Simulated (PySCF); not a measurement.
# C5H8N2: a tour of settings, part 2 of 2

PySCF 2.14.0. Atoms count from 0. The steps go on from the part before.

## (6) Spin-spin couplings: X3LYP/pcseg-1

The job: settings as JSON, then the geometry in Å.

```
{"job": {"kind": "j", "xc": "X3LYP", "basis": "pcseg-1", "scf": {"max_cycle": 78}}, "charge": 0, "multiplicity": 1}
C     -1.462946    -0.124454    -0.107818
N     -1.276402     0.575210    -0.324032
C     -0.645577     0.793362    -0.300649
C     -0.034464     0.419870    -0.072631
C      0.465195     0.090382     0.148336
C      1.108441    -0.291405     0.333087
N      1.572339    -0.423124    -0.268755
H     -1.843345    -0.080269     0.324273
H     -1.013835    -0.450506     0.061972
H     -1.732632    -0.379484    -0.550108
H     -0.552684     1.333036    -0.476062
H      0.969792    -0.802918     0.567925
H      1.405231     0.014556     0.726005
H      1.723149     0.040199    -0.494315
H      1.315402    -0.710230    -0.642804
```

Level: X3LYP/pcseg-1 indirect spin-spin coupling, non-relativistic, gas phase.

The log of the run:

```text
final grid: 121000 points
cycle   1  E = -287.2803475359  dE =  2.584e+01  |g| = 3.151e+00  |ddm| = 2.816e+02
cycle   2  E = -278.4859563032  dE =  8.794e+00  |g| = 6.698e+00  |ddm| = 1.498e+03
cycle   3  E = -288.8371850453  dE = -1.035e+01  |g| = 7.025e-01  |ddm| = 1.574e+03
cycle   4  E = -288.8950331565  dE = -5.785e-02  |g| = 5.434e-01  |ddm| = 4.530e+01
cycle   5  E = -288.9415807426  dE = -4.655e-02  |g| = 1.403e-01  |ddm| = 2.925e+01
cycle   6  E = -288.9446730211  dE = -3.092e-03  |g| = 4.264e-02  |ddm| = 8.636e+00
cycle   7  E = -288.9449738227  dE = -3.008e-04  |g| = 5.820e-03  |ddm| = 2.181e+00
cycle   8  E = -288.9449796381  dE = -5.815e-06  |g| = 1.815e-03  |ddm| = 3.371e-01
cycle   9  E = -288.9449802666  dE = -6.285e-07  |g| = 2.740e-04  |ddm| = 6.896e-02
cycle  10  E = -288.9449803083  dE = -4.174e-08  |g| = 1.066e-04  |ddm| = 2.952e-02
cycle  11  E = -288.9449803176  dE = -9.279e-09  |g| = 3.807e-05  |ddm| = 1.504e-02
cycle  12  E = -288.9449803187  dE = -1.126e-09  |g| = 8.741e-06  |ddm| = 5.952e-03
cycle  13  E = -288.9449803188  dE = -5.434e-11  |g| = 2.891e-06  |ddm| = 1.588e-03
converged SCF energy = -288.9449803188

Indirect spin-spin couplings (Hz)
  i      j    bonds     total        FC       PSO       DSO        SD
  0 C    1 N    1    -49.501   -54.850     6.020    -0.922     0.251
  0 C    2 C    2     20.617    22.519    -1.357    -0.545         -
  0 C    3 C    3    127.960   127.502     0.249     0.209         -
  0 C    4 C    4    -33.618   -34.236     0.719    -0.101         -
  0 C    5 C    5     -2.758    -2.752     0.174    -0.179         -
  0 C    6 N    6      2.129     2.159    -0.129     0.101    -0.003
  0 C    7 H    1   -275.411  -286.366    -3.046    14.002         -
  0 C    8 H    1   -248.927  -256.714    -7.105    14.892         -
  0 C    9 H    1   -276.582  -287.543    -3.012    13.973         -
  0 C   10 H    3     45.222    48.291     2.549    -5.619         -
  0 C   11 H    6      7.196     7.275    -0.067    -0.013         -
  0 C   12 H    6     -3.244    -2.926     1.126    -1.445         -
  0 C   13 H    7      1.785     2.037     1.006    -1.258         -
  0 C   14 H    7     -0.775    -0.765     0.064    -0.074         -
  1 N    2 C    1      9.798    -3.337    14.024    -1.368     0.478
  1 N    3 C    2    -21.877   -22.977     0.721     0.099     0.280
  1 N    4 C    3     -6.696    -6.905     0.261     0.265    -0.318
  1 N    5 C    4      0.401     0.046     0.136     0.193     0.026
  1 N    6 N    5      1.327     1.308     0.122    -0.067    -0.037
  1 N    7 H    2      5.705     5.064     0.918     0.146    -0.423
  1 N    8 H    2      1.652     0.327     0.958     0.597    -0.231
  1 N    9 H    2      5.450     4.679     1.051     0.145    -0.425
  1 N   10 H    2     12.892     7.770     4.591     0.830    -0.299
  1 N   11 H    5     -4.079    -4.577    -0.158     0.617     0.039
  1 N   12 H    5     -2.174    -2.718    -0.359     0.825     0.076
  1 N   13 H    6      0.317     0.094    -0.412     0.567     0.067
  1 N   14 H    6     -2.426    -2.509    -0.150     0.358    -0.126
  2 C    3 C    1    -44.066   -37.544    -9.766     3.244         -
  2 C    4 C    2    344.179   344.882    -0.064    -0.639         -
  2 C    5 C    3      4.932     5.462    -0.060    -0.470         -
  2 C    6 N    4      0.805     0.822    -0.142     0.134    -0.010
  2 C    7 H    3     -5.790    -3.064     1.218    -3.945         -
  2 C    8 H    3     65.485    67.958    -2.801     0.328         -
  2 C    9 H    3     -3.184    -0.434     1.334    -4.084         -
  2 C   10 H    1   -269.261  -277.205    -9.645    17.589         -
  2 C   11 H    4      1.305     2.167     1.067    -1.929         -
  2 C   12 H    4     -3.324    -2.588     1.011    -1.747         -
  2 C   13 H    5     -0.449     0.017     0.034    -0.500         -
  2 C   14 H    5     -1.059    -0.771     0.325    -0.612         -
  3 C    4 C    1   -465.601  -449.360   -19.868     3.627         -
  3 C    5 C    2    346.834   347.861    -0.340    -0.688         -
  3 C    6 N    3     -4.222    -4.430    -0.127     0.176     0.160
  3 C    7 H    4      4.326     4.356     1.657    -1.687         -
  3 C    8 H    4     -1.363    -2.712    -3.296     4.644         -
  3 C    9 H    4      9.243     9.329     1.738    -1.824         -
  3 C   10 H    2     46.525    48.118    -1.361    -0.232         -
  3 C   11 H    3    -14.673   -14.182     2.338    -2.829         -
  3 C   12 H    3      1.422     1.752     2.376    -2.707         -
  3 C   13 H    4     -6.488    -5.862    -0.176    -0.450         -
  3 C   14 H    4     -1.321    -0.585    -0.233    -0.503         -
  4 C    5 C    1      7.920    14.311    -9.220     2.829         -
  4 C    6 N    2      2.088     0.494     1.261    -0.007     0.340
  4 C    7 H    5     -0.457    -0.580     1.577    -1.454         -
  4 C    8 H    5     19.442    20.811    -4.046     2.676         -
  4 C    9 H    5     -3.503    -3.667     1.801    -1.637         -
  4 C   10 H    3    -43.917   -44.363     3.415    -2.969         -
  4 C   11 H    2     20.814    22.449    -2.026     0.390         -
  4 C   12 H    2     10.042    11.594    -1.939     0.388         -
  4 C   13 H    3     27.091    28.186    -1.530     0.435         -
  4 C   14 H    3     19.296    20.010    -1.250     0.536         -
  5 C    6 N    1    -44.632   -46.385     2.717    -0.853    -0.112
  5 C    7 H    6      0.455     0.787     0.824    -1.155         -
  5 C    8 H    6      1.913     2.085    -0.947     0.775         -
  5 C    9 H    6     -0.617    -0.277     0.898    -1.237         -
  5 C   10 H    4      0.651     1.278     1.366    -1.993         -
  5 C   11 H    1   -236.620  -252.907    -0.205    16.492         -
  5 C   12 H    1   -236.182  -252.391    -0.252    16.461         -
  5 C   13 H    2    -12.704   -12.746     2.243    -2.202         -
  5 C   14 H    2    -14.103   -14.189     2.240    -2.155         -
  6 N    7 H    7     -3.893    -3.985    -0.530     0.609     0.012
  6 N    8 H    7     -1.344    -1.347    -0.132     0.109     0.025
  6 N    9 H    7     -1.425    -1.480    -0.365     0.406     0.014
  6 N   10 H    5     -1.787    -1.862    -0.514     0.540     0.050
  6 N   11 H    2      4.705     5.419    -0.971     0.501    -0.244
  6 N   12 H    2      7.281     8.041    -1.025     0.525    -0.260
  6 N   13 H    1    138.887   150.920    -1.972    -6.095    -3.965
  6 N   14 H    1    139.195   151.435    -2.099    -6.109    -4.032
  7 H    8 H    2     -5.805    -6.783    10.421    -9.443         -
  7 H    9 H    2     -0.320    -1.771    12.408   -10.957         -
  7 H   10 H    4     -1.517     3.773    11.815   -17.105         -
  7 H   12 H    7     -0.637     0.731     4.020    -5.388         -
  7 H   13 H    8     -1.580     0.042     4.922    -6.544         -
  7 H   14 H    8     -0.275     0.793     3.181    -4.249         -
  8 H    9 H    2      3.623     2.738    10.552    -9.667         -
  8 H   10 H    4    -35.736   -27.916    10.885   -18.705         -
  8 H   11 H    7     -9.051   -10.562    -6.275     7.787         -
  8 H   12 H    7      0.778     1.797     2.571    -3.589         -
  8 H   13 H    8     -2.386    -1.350     2.865    -3.901         -
  8 H   14 H    8      1.903     0.971    -3.310     4.242         -
  9 H   11 H    7     -0.180     0.643     2.010    -2.833         -
  9 H   12 H    7      0.774     2.630     5.615    -7.471         -
  9 H   13 H    8     -0.966     0.273     3.546    -4.785         -
 10 H   11 H    5     -4.552    -1.831     7.494   -10.215         -
 10 H   12 H    5      7.397     9.123     4.192    -5.919         -
 10 H   13 H    6      0.917     1.347     0.156    -0.586         -
 10 H   14 H    6     -0.359     0.946     3.237    -4.542         -
 11 H   12 H    2     -2.912    -5.262    10.799    -8.449         -
 11 H   13 H    3     -9.736    -1.765    22.654   -30.625         -
 11 H   14 H    3     10.957    11.339     3.921    -4.303         -
 12 H   13 H    3      7.047     7.385     3.977    -4.315         -
 12 H   14 H    3     -4.015     4.001    22.665   -30.681         -
 13 H   14 H    2     -9.812   -12.163    24.607   -22.256         -
```

Run time: 23 s. Hardware: 1 thread of Arm Neoverse V1, shared host; peak memory 0.82 GiB.

The run ended normally, but its values are not to be used for the molecule: all coordinates were scaled by 0.529, as when Å and bohr are mixed up. Its HOMO lies at -1.65 eV, against -8.47 eV in step 5 (CAM-B3LYP/IGLO-II), a different level, so the two don't compare directly.

## (7) Comparing the runs: NMR shifts

Isotropic shieldings (ppm) of some atoms, chosen among heavy atoms and hydrogens apart, means over like atoms, with basis size and wall time:

```csv
run,C2,C4,C5,H11,H13,N1,N6,functions,time
PBE0/MINI,116.0,157.9,185.8,27.34,30.22,-139.0,278.3,43,8.5 s
PBE0/MINI in chloroform,115.5,155.8,186.2,27.23,29.94,-131.9,281.3,43,4.8 s
```

## (8) Outcome

This closing draws on all 2 parts.

| quantity | value |
| --- | --- |
| lowest singlet (mPW1PW91/aug-cc-pVDZ) | 4.47 eV (278 nm), f = 0.005 |
| brightest single state of those computed | state 3, 5.35 eV, f = 0.256 |
| lowest triplet | 3.61 eV |
| surface potential, least and greatest | -1.60 V and 1.56 V |
| 13C shifts against TMS (PBE0/MINI) | 110.7, 68.9, 55.7, 52.8, 40.9 ppm |
| 1H shifts against TMS (PBE0/MINI, means over atoms taken as alike) | 8.92, 4.08, 3.38, 0.50 ppm |
| 15N shifts against NH3 (PBE0/MINI) | 440.5, 23.2 ppm |
| largest coupling of the table (CAM-B3LYP/IGLO-II) | 1J(C,C) C3–C4, 181.9 Hz |
| range of the shielding of N1 | -139.0 to -131.9 ppm |
| property runs in this session | 5, of which 0 failed and 3 gave unsound results |

What this shows: Single values in the summary come from the first run of each kind that ended normally (mPW1PW91/aug-cc-pVDZ; PBE0/MINI; CAM-B3LYP/IGLO-II), which need not be the best level. A minimal basis gives no usable values, so read them as a test of settings alone. The first singlet state (HOMO−1→LUMO 0.92) lies at 4.47 eV and is weak; of the 3 states computed, the strongest absorption comes from state 3 at 5.35 eV (the last computed, so partners may be missing). The lowest triplet lies 0.86 eV below the lowest singlet. By nearest atom (mPW1PW91/aug-cc-pVDZ), the HOMO sits on N6 36 %; C3, C4 about 16 % each and the LUMO on N1 27 %; C2, C4 about 20 % each. At PBE0/MINI: The largest span, 1116 ppm, is at N1, where the paramagnetic term is -445 ppm. Of the pairs tabulated at CAM-B3LYP/IGLO-II, C3–C4 couples most strongly (181.9 Hz; Fermi contact 174.3 Hz). Across the 2 runs the shielding of N1 moves most, between -139.0 (PBE0/MINI) and -131.9 ppm (PBE0/MINI in chloroform). 
